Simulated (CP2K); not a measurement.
# Si2NH4F (SMILES F[SiH]1N[SiH2]1) at GFN2-xTB

What is the vertical electron affinity of Si2NH4F at GFN2-xTB? 

Program for the calculation: CP2K 2026.2.

3 further runs of the same task are left out: 3 set aside as unsound or not needed.

### Step 1. The structure to begin with

Si2NH4F: 8 atoms, total charge 0, spin state singlet. SMILES: `F[SiH]1N[SiH2]1`. The shape is that of a GFN2-xTB optimisation.

Bond lengths: F1–Si2 1.623 Å, Si2–N3 1.744 Å, Si2–Si4 2.268 Å, N3–Si4 1.743 Å, Si2–H5 1.451 Å, N3–H6 1.009 Å, Si4–H7 1.463 Å, Si4–H8 1.466 Å. Some angles: F1–Si2–N3 113.6°, F1–Si2–Si4 120.4°, N3–Si2–Si4 49.4°, Si2–N3–Si4 81.1°, Si2–Si4–N3 49.4°, F1–Si2–H5 100.7°, N3–Si2–H5 116.1°, Si4–Si2–H5 138.9°, Si2–N3–H6 140.1°, Si4–N3–H6 138.4°.

### Step 2. Energy and gradient at GFN2-xTB

Input file molecule.inp:

```
&FORCE_EVAL
    METHOD Quickstep
    &DFT
        CHARGE 0
        MULTIPLICITY 1
        &QS
            METHOD XTB
            EPS_DEFAULT 1.0E-10
            &XTB
                GFN_TYPE TBLITE
                &TBLITE
                    METHOD GFN2
                &END TBLITE
                CHECK_ATOMIC_CHARGES F
            &END XTB
        &END QS
        &POISSON
            PERIODIC NONE
            POISSON_SOLVER ANALYTIC
        &END POISSON
        &SCF
            SCF_GUESS ATOMIC
            EPS_SCF 1.0E-07
            MAX_SCF 150
            ADDED_MOS 8
            &DIAGONALIZATION
                ALGORITHM STANDARD
            &END DIAGONALIZATION
            &MIXING
                METHOD DIRECT_P_MIXING
                ALPHA 0.4
            &END MIXING
            &SMEAR ON
                METHOD FERMI_DIRAC
                ELECTRONIC_TEMPERATURE [K] 300
            &END SMEAR
        &END SCF
        &PRINT
            &MOMENTS
                PERIODIC F
                REFERENCE COM
                MAX_MOMENT 1
            &END MOMENTS
            &MO ON
                ENERGIES T
                OCCUPATION_NUMBERS T
                NDIGITS 6
                &EACH
                    QS_SCF 0
                &END EACH
                ADD_LAST NUMERIC
            &END MO
            &HIRSHFELD OFF
            &END HIRSHFELD
        &END PRINT
    &END DFT
    &SUBSYS
        &CELL
            ABC [angstrom] 10.5 12.2 11
            PERIODIC NONE
        &END CELL
        &COORD
            F     -1.376900     1.955970    -0.273610
            Si    -0.189090     0.933920    -0.697110
            N      0.597910     0.176850     0.662710
            Si    -0.218600    -1.219780     0.013590
            H      0.639480     1.805750    -1.508740
            H      1.149620     0.420620     1.471400
            H      0.674490    -2.257510    -0.502650
            H     -1.276900    -1.815820     0.834410
        &END COORD
        &TOPOLOGY
            &CENTER_COORDINATES
            &END CENTER_COORDINATES
        &END TOPOLOGY
    &END SUBSYS
    &PRINT
        &FORCES ON
        &END FORCES
    &END PRINT
&END FORCE_EVAL

&GLOBAL
    PROJECT molecule
    RUN_TYPE ENERGY_FORCE
    PRINT_LEVEL MEDIUM
&END GLOBAL
```

Command:

```console
OMP_NUM_THREADS=1 cp2k.psmp -i molecule.inp -o molecule.out
```

What it wrote:

```text
CP2K| version string:                                       CP2K version 2026.2
 CP2K| Input file name                                              molecule.inp

 GLOBAL| Basis set file name                                           BASIS_SET
 GLOBAL| Potential file name                                           POTENTIAL
 GLOBAL| Coordinate file name                                      __STD_INPUT__
 GLOBAL| Method name                                                        CP2K
 GLOBAL| Project name                                                   molecule
 GLOBAL| Run type                                                   ENERGY_FORCE
 GLOBAL| FFT library                                                       FFTW3
 GLOBAL| Diagonalization library                                       ScaLAPACK
 GLOBAL| Global print level                                               MEDIUM
 GLOBAL| Total number of message passing processes                             1
 GLOBAL| Number of threads for this process                                    1
 GLOBAL| CPU model name                                                  UNKNOWN

 CELL| Volume [angstrom^3]:                                          1409.100000
 CELL| Vector a [angstrom]:      10.500     0.000     0.000   |a| =    10.500000
 CELL| Vector b [angstrom]:       0.000    12.200     0.000   |b| =    12.200000
 CELL| Vector c [angstrom]:       0.000     0.000    11.000   |c| =    11.000000
 CELL| Angle (b,c), alpha [degree]:                                    90.000000
 CELL| Angle (a,c), beta  [degree]:                                    90.000000
 CELL| Angle (a,b), gamma [degree]:                                    90.000000
 CELL| Numerically orthorhombic:                                             YES
 CELL| Periodicity                                                          NONE

 GENERATE|  Preliminary Number of Bonds generated:                             0
 GENERATE|  Achieved consistency in connectivity generation.

                  #####   #####        #     #   #     #       #
                 #     # #     #      #    ##### #     #   # #####  ####
                 #     # #           #       #   ###   #       #   #    #
                 #     #  #####     #        #   #  #  #   #   #   ######
                 #   # #       #   #         #   #   # #   #   #   #
                 #    #  #     #  #          #   #  #  # # #   #    #   #
                  #### #  #####  #           #   ###   ##  #   #     ###

                                   GFN2-xTB
                                 Version 0.0

 xTB| Parameter file                                             xTB1_parameters
 xTB| Basis expansion STO-NG                                                   6
 xTB| Basis expansion STO-NG for Hydrogen                                      4
 xTB| Repulsive pair potential accuracy                               0.1000E-09
 xTB| Repulsive enhancement factor                                      0.000000
 xTB| Halogen interaction potential                                            T
 xTB| Halogen interaction potential cutoff radius                         20.000
 xTB| Nonbonded interactions                                                   F
 xTB| vdW potential type:                                              DFTD3(BJ)
 xTB| D3 Dispersion: Parameter                                         dftd3.dat
 xTB| Huckel constants ks kp kd                        1.850     2.250     2.000
 xTB| Huckel constants ksp k2sh                                  2.080     2.850
 xTB| Mataga-Nishimoto exponent                                            2.000
 xTB| Repulsion potential exponent                                         1.500
 xTB| Coordination number scaling kcn(s) kcn(p) kc     0.006    -0.003    -0.005
 xTB| Electronegativity scaling                                           -0.007
 xTB| Halogen potential scaling kxr kx2                          1.300     0.440
 xTB| SCC mixer:                                                       AUTO
 xTB| tblite accuracy:                                                 1.000E+00
 xTB| tblite SCC mixer damping:                                            0.400
 xTB| tblite SCC mixer iterations:                                           250
 xTB| tblite SCC mixer memory:                                               250
 xTB| tblite SCC mixer solver:                                         GVD
 xTB| tblite SCC mixer omega0:                                         1.000E-02
 xTB| tblite SCC mixer min weight:                                     1.000E+00
 xTB| tblite SCC mixer max weight:                                     1.000E+05
 xTB| tblite SCC mixer weight factor:                                  1.000E-02

 ATOMIC KIND INFORMATION

  1. Atomic kind: F                                     Number of atoms:       1

     Orbital Basis Set                                                 F _STO-4G

       Number of orbital shell sets:                                           2
       Number of orbital shells:                                               2
       Number of primitive Cartesian functions:                                8
       Number of Cartesian basis functions:                                    4
       Number of spherical basis functions:                                    4
       Norm type:                                                              3

     AE Potential information for                                       Fluorine
       Gaussian exponent of the core charge distribution:               3.858025
       Electronic configuration (s p d ...):                       2   5   0   0

[... 111 lines left out ...]
 Number of orbital functions:                                                 30
 Number of independent orbital functions:                                     30

 SCF WAVEFUNCTION OPTIMIZATION

  Step     Update method      Time    Convergence         Total energy    Change
  ------------------------------------------------------------------------------
     1 TBLite/Diag 0.40E+00    0.0     1.42288761        -9.9805402885 -9.98E+00
     2 TBLite/Diag 0.40E+00    0.0     1.57548918       -12.3408208953 -2.36E+00
     3 TBLite/Diag 0.40E+00    0.0     0.36536314       -13.0503180289 -7.09E-01
     4 TBLite/Diag 0.40E+00    0.0     0.13552991       -13.1396915573 -8.94E-02
     5 TBLite/Diag 0.40E+00    0.0     0.02750032       -13.1564534213 -1.68E-02
     6 TBLite/Diag 0.40E+00    0.0     0.03593055       -13.1551676324  1.29E-03
     7 TBLite/Diag 0.40E+00    0.0     0.08891723       -13.1848714359 -2.97E-02
     8 TBLite/Diag 0.40E+00    0.0     0.01319027       -13.1864353035 -1.56E-03
     9 TBLite/Diag 0.40E+00    0.0     0.03497858       -13.1885913600 -2.16E-03
    10 TBLite/Diag 0.40E+00    0.0     0.00376937       -13.1885595807  3.18E-05
    11 TBLite/Diag 0.40E+00    0.0     0.00287913       -13.1885972308 -3.77E-05
    12 TBLite/Diag 0.40E+00    0.0     0.00271408       -13.1886042128 -6.98E-06
    13 TBLite/Diag 0.40E+00    0.0     0.00071565       -13.1886053190 -1.11E-06
    14 TBLite/Diag 0.40E+00    0.0     0.00004046       -13.1886053190 -1.27E-11
    15 TBLite/Diag 0.40E+00    0.0     0.00001809       -13.1886053203 -1.21E-09
    16 TBLite/Diag 0.40E+00    0.0     0.00000663       -13.1886053208 -4.96E-10
    17 TBLite/Diag 0.40E+00    0.0     0.00002075       -13.1886053214 -6.63E-10
    18 TBLite/Diag 0.40E+00    0.0     0.00000195       -13.1886053214 -1.29E-11
    19 TBLite/Diag 0.40E+00    0.0     0.00000067       -13.1886053214 -1.04E-12
    20 TBLite/Diag 0.40E+00    0.0     0.00000009       -13.1886053214 -2.66E-14

  *** SCF run converged in    20 steps ***

  Core Hamiltonian energy:                                    -13.32769765460151
  Repulsive potential energy:                                   0.09464017471583
  Electrostatic energy:                                         0.04902277015749
  Self-consistent dispersion energy:                           -0.00457275688490
  Non-self consistent dispersion energy:                        0.00000214518288
  Correction for halogen bonding:                               0.00000000000000
  Electronic entropic energy:                                  -0.00000000000000
  Fermi energy:                                                -0.26368948405082

  Total energy:                                               -13.18860532143021
  Total energy (extrapolated to T->0):                        -13.18860532143021

 MULLIKEN POPULATION ANALYSIS

  # Atom   Element   Kind        Atomic population                    Net charge
       1     F          1                 7.292474                     -0.292474
       2     Si         2                 3.528051                      0.471949
       4     Si         2                 3.593368                      0.406632
[... 4 lines of this table left out ...]
       8     H          4                 1.079867                     -0.079867
 # Total charge                          24.000000                     -0.000000

 TB_DIPOLE| Dipole type                                             non-periodic
 TB_DIPOLE| Ref. Point [Bohr]       9.56735479      12.41534863      10.12839025
 TB_DIPOLE| Moment [a.u.]           0.15317683      -0.73811107      -0.56840974
 TB_DIPOLE| Moment [Debye]          0.38933663      -1.87609103      -1.44475332
 TB_DIPOLE| Derivative [a.u.]       0.00000000       0.00000000       0.00000000

 MO| EIGENVALUES AND OCCUPATION NUMBERS
 MO|
 MO|  Index      Eigenvalue [a.u.]        Eigenvalue [eV]             Occupation
 MO|      1              -0.830574             -22.601060               2.000000
 MO|      2              -0.727958             -19.808752               2.000000
 MO|      3              -0.613467             -16.693277               2.000000
[... 26 lines of this table left out ...]
 MO|     30               1.281904              34.882385               0.000000
 MO| Sum:                                                              24.000000
 MO| E(Fermi):           -0.263689 a.u.         -7.175356 eV
 MO| Band gap:            0.109146 a.u.          2.970007 eV

 ENERGY| Total FORCE_EVAL ( QS ) energy [hartree]            -13.188605321430208

 FORCES| Atomic forces [hartree/bohr]
 FORCES|   Atom     x               y               z               |f|
 FORCES|      1 -2.90651564E-04  2.73422447E-04  3.15466258E-04   5.08681753E-04
 FORCES|      2  2.95852322E-04 -1.17923265E-04 -4.15472368E-04   5.23499552E-04
 FORCES|      3 -1.81882605E-04 -1.21936837E-04  2.00111764E-05   2.19887065E-04
[... 5 lines of this table left out ...]
 FORCES| Sum    -7.63481617E-17  5.84520496E-17  5.51045754E-17
 FORCES| Total atomic force                                       1.10825079E-16

 MEMORY| Estimated peak process memory [MiB]                                 139

 -------------------------------------------------------------------------------
 ----                             MULTIGRID INFO                            ----
 -------------------------------------------------------------------------------
 total grid count     :           930              cutoff [a.u.]            1.00

 -------------------------------------------------------------------------------
 -                                                                             -
 -                                T I M I N G                                  -
 -                                                                             -
 -------------------------------------------------------------------------------
 SUBROUTINE                       CALLS  ASD         SELF TIME        TOTAL TIME
                                MAXIMUM       AVERAGE  MAXIMUM  AVERAGE  MAXIMUM
 CP2K                                 1  1.0    0.004    0.004    0.064    0.064
 qs_forces                            1  2.0    0.000    0.000    0.055    0.055
 qs_energies                          1  3.0    0.000    0.000    0.051    0.051
 scf_env_do_scf                       1  4.0    0.000    0.000    0.046    0.046
 scf_env_do_scf_inner_loop           20  5.0    0.005    0.005    0.045    0.045
 qs_scf_new_mos                      20  6.0    0.000    0.000    0.030    0.030
 cp_dbcsr_plus_fm_fm_t               22  7.9    0.000    0.000    0.017    0.017
 calculate_dm_sparse                 21  7.0    0.000    0.000    0.016    0.016
 dbcsr_multiply_generic              22  8.9    0.001    0.001    0.013    0.013
 rebuild_ks_matrix                   21  6.9    0.000    0.000    0.009    0.009
 build_tblite_ks_matrix              21  7.9    0.008    0.008    0.009    0.009
 qs_ks_update_qs_env                 20  6.0    0.000    0.000    0.008    0.008
 make_m2s                            44  9.9    0.000    0.000    0.007    0.007
 copy_dbcsr_to_fm                    41  7.4    0.000    0.000    0.006    0.006
 dbcsr_complete_redistribute         85  9.2    0.003    0.003    0.005    0.005
 -------------------------------------------------------------------------------

 -------------------------------------------------------------------------------
```

Wall time 0.42 s (1 thread of Arm Neoverse N1, shared host); peak memory 0.14 GiB.

[end of part 1 of 2]
